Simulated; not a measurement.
# Ga27P26C: the cost of one run

Method: DFT PBE, scalar-relativistic, plane waves, PAW.

7 further runs of the same task are left out: 7 set aside as unsound or not needed.

**1. The starting structure**

The structure is cubic, space group F-43m (No. 216). The conventional cell has a = 5.505 Å, b = 5.505 Å, c = 5.505 Å, α = 90.00°, β = 90.00°, γ = 90.00°. Around Ga (site symmetry -43m) lie 4 P at 2.38 Å. P (site symmetry -43m) is surrounded by 4 Ga at 2.38 Å.

Structure file:

```cif
data_structure
_symmetry_space_group_name_H-M 'F-43m'
_symmetry_Int_Tables_number 216
_cell_length_a 5.5051
_cell_length_b 5.5051
_cell_length_c 5.5051
_cell_angle_alpha 90.000
_cell_angle_beta 90.000
_cell_angle_gamma 90.000
_cell_volume 166.84
loop_
_atom_site_label
_atom_site_type_symbol
_atom_site_symmetry_multiplicity
_atom_site_Wyckoff_symbol
_atom_site_fract_x
_atom_site_fract_y
_atom_site_fract_z
_atom_site_occupancy
Ga1 Ga 4 a 0.00000 0.00000 0.00000 1
P1 P 4 c 0.25000 0.25000 0.25000 1
```

It goes back to an entry of the Materials Project.

This cell was relaxed beforehand with the same method: volume 20.85 Å³/atom, gap on the mesh 1.58 eV.

The host's static dielectric tensor, from an earlier linear-response run, has a mean of 12.85.

The perfect supercell (rows 0 3 0; 0 0 3; 3 0 0 in vectors of this cell) comes from an earlier run at this level (54 atoms, E(σ→0) -122567.6841 eV, gap 1.58 eV on its own mesh).

**2. Making the defect**

The atom at (0.250, 0.250, 0.250) of the supercell is replaced. A small random displacement (spread 0.06 Å) lets the symmetry of the site break.

**3. Charge state 0**

Input file input.yaml:

```yaml
crystal:
  lattice:
    - [8.2576754577, 0.0, 8.2576754577]
    - [8.2576754577, 8.2576754577, 0.0]
    - [0.0, 8.2576754577, 8.2576754577]
  atoms:
    - { symbol: Ga, position: [0.3299579545, 0.3463839762, -0.0078534492], spin: 0.2 }
    - { symbol: Ga, position: [0.3333333333, 0.6666666667, 0.0] }
    - { symbol: Ga, position: [0.3333333333, 0.0, 0.0] }
    - { symbol: Ga, position: [0.6666666667, 0.3333333333, 0.0] }
    - { symbol: Ga, position: [0.6666666667, 0.6666666667, 0.0] }
    - { symbol: Ga, position: [0.6666666667, 0.0, 0.0] }
    - { symbol: Ga, position: [0.0, 0.3333333333, 0.0] }
    - { symbol: Ga, position: [0.0, 0.6666666667, 0.0] }
    - { symbol: Ga, position: [0.0, 0.0, 0.0] }
    - { symbol: Ga, position: [0.3339191683, 0.3346766969, 0.3327786798], spin: 0.2 }
    - { symbol: Ga, position: [0.3333333333, 0.6666666667, 0.3333333333] }
    - { symbol: Ga, position: [0.3284295124, 0.0048429041, 0.3330050361], spin: 0.2 }
    - { symbol: Ga, position: [0.6666666667, 0.3333333333, 0.3333333333] }
    - { symbol: Ga, position: [0.6666666667, 0.6666666667, 0.3333333333] }
    - { symbol: Ga, position: [0.6666666667, 0.0, 0.3333333333] }
    - { symbol: Ga, position: [0.0021631183, 0.3299015756, 0.3399114452], spin: 0.2 }
    - { symbol: Ga, position: [0.0, 0.6666666667, 0.3333333333] }
    - { symbol: Ga, position: [0.0, 0.0, 0.3333333333] }
    - { symbol: Ga, position: [0.3333333333, 0.3333333333, 0.6666666667] }
    - { symbol: Ga, position: [0.3333333333, 0.6666666667, 0.6666666667] }
    - { symbol: Ga, position: [0.3333333333, 0.0, 0.6666666667] }
    - { symbol: Ga, position: [0.6666666667, 0.3333333333, 0.6666666667] }
    - { symbol: Ga, position: [0.6666666667, 0.6666666667, 0.6666666667] }
    - { symbol: Ga, position: [0.6666666667, 0.0, 0.6666666667] }
    - { symbol: Ga, position: [0.0, 0.3333333333, 0.6666666667] }
    - { symbol: Ga, position: [0.0, 0.6666666667, 0.6666666667] }
    - { symbol: Ga, position: [0.0, 0.0, 0.6666666667] }
    - { symbol: C, position: [0.2435888388, 0.2493990256, 0.2580723803], spin: 0.2 }
    - { symbol: P, position: [0.25, 0.5833333333, 0.25] }
    - { symbol: P, position: [0.25, 0.9166666667, 0.25] }
    - { symbol: P, position: [0.5833333333, 0.25, 0.25] }
    - { symbol: P, position: [0.5833333333, 0.5833333333, 0.25] }
    - { symbol: P, position: [0.5833333333, 0.9166666667, 0.25] }
    - { symbol: P, position: [0.9166666667, 0.25, 0.25] }
    - { symbol: P, position: [0.9166666667, 0.5833333333, 0.25] }
    - { symbol: P, position: [0.9166666667, 0.9166666667, 0.25] }
    - { symbol: P, position: [0.25, 0.25, 0.5833333333] }
    - { symbol: P, position: [0.25, 0.5833333333, 0.5833333333] }
    - { symbol: P, position: [0.25, 0.9166666667, 0.5833333333] }
    - { symbol: P, position: [0.5833333333, 0.25, 0.5833333333] }
    - { symbol: P, position: [0.5833333333, 0.5833333333, 0.5833333333] }
    - { symbol: P, position: [0.5833333333, 0.9166666667, 0.5833333333] }
    - { symbol: P, position: [0.9166666667, 0.25, 0.5833333333] }
    - { symbol: P, position: [0.9166666667, 0.5833333333, 0.5833333333] }
    - { symbol: P, position: [0.9166666667, 0.9166666667, 0.5833333333] }
    - { symbol: P, position: [0.25, 0.25, 0.9166666667] }
    - { symbol: P, position: [0.25, 0.5833333333, 0.9166666667] }
    - { symbol: P, position: [0.25, 0.9166666667, 0.9166666667] }
    - { symbol: P, position: [0.5833333333, 0.25, 0.9166666667] }
    - { symbol: P, position: [0.5833333333, 0.5833333333, 0.9166666667] }
    - { symbol: P, position: [0.5833333333, 0.9166666667, 0.9166666667] }
    - { symbol: P, position: [0.9166666667, 0.25, 0.9166666667] }
    - { symbol: P, position: [0.9166666667, 0.5833333333, 0.9166666667] }
    - { symbol: P, position: [0.9166666667, 0.9166666667, 0.9166666667] }
  host:
    lattice:
      - [0.0, 2.7525584859, 2.7525584859]
      - [2.7525584859, 0.0, 2.7525584859]
      - [2.7525584859, 2.7525584859, 0.0]
    atoms:
      - { symbol: Ga, position: [0.0, 0.0, 0.0] }
      - { symbol: P, position: [0.75, 0.75, 0.75] }
basis:
  ecutwfc: 420
  xc_grid: 2
kpoints:
  mp_grid: { grid: [2, 2, 2], shift: [0.0, 0.0, 0.0] }
hamiltonian:
  xc: pbe
scf:
  occupations: { method: gaussian, width: 0.01 }
output:
  forces: true
  stress: false
  eigenvalues: true
  populations: true
  charged_corrections:
    defect_position: [0.25, 0.25, 0.25]
    epsilon: [[12.8536, 0.0, 0.0], [0.0, 12.8536, 0.0], [0.0, 0.0, 12.8536]]
  write_density: true
  write_potential: true
  elf: true
  volumetric_format: npy
magnetization:
  spin_polarized: true
relax:
  adjacent_minimum: "off"
  f_tol: 0.025
  max_steps: 45
```

Launch:

```sh
dft run input.yaml --threads 8 --pin off --max-ram 20480MiB --backend cpu --events-out ev --progress --plain --runs-dir out
```

What time and memory should one allow on 8 threads of Intel Xeon at 2.50GHz (Skylake/Cascade Lake), shared host?

About 18 min, with a peak of 13 GiB.
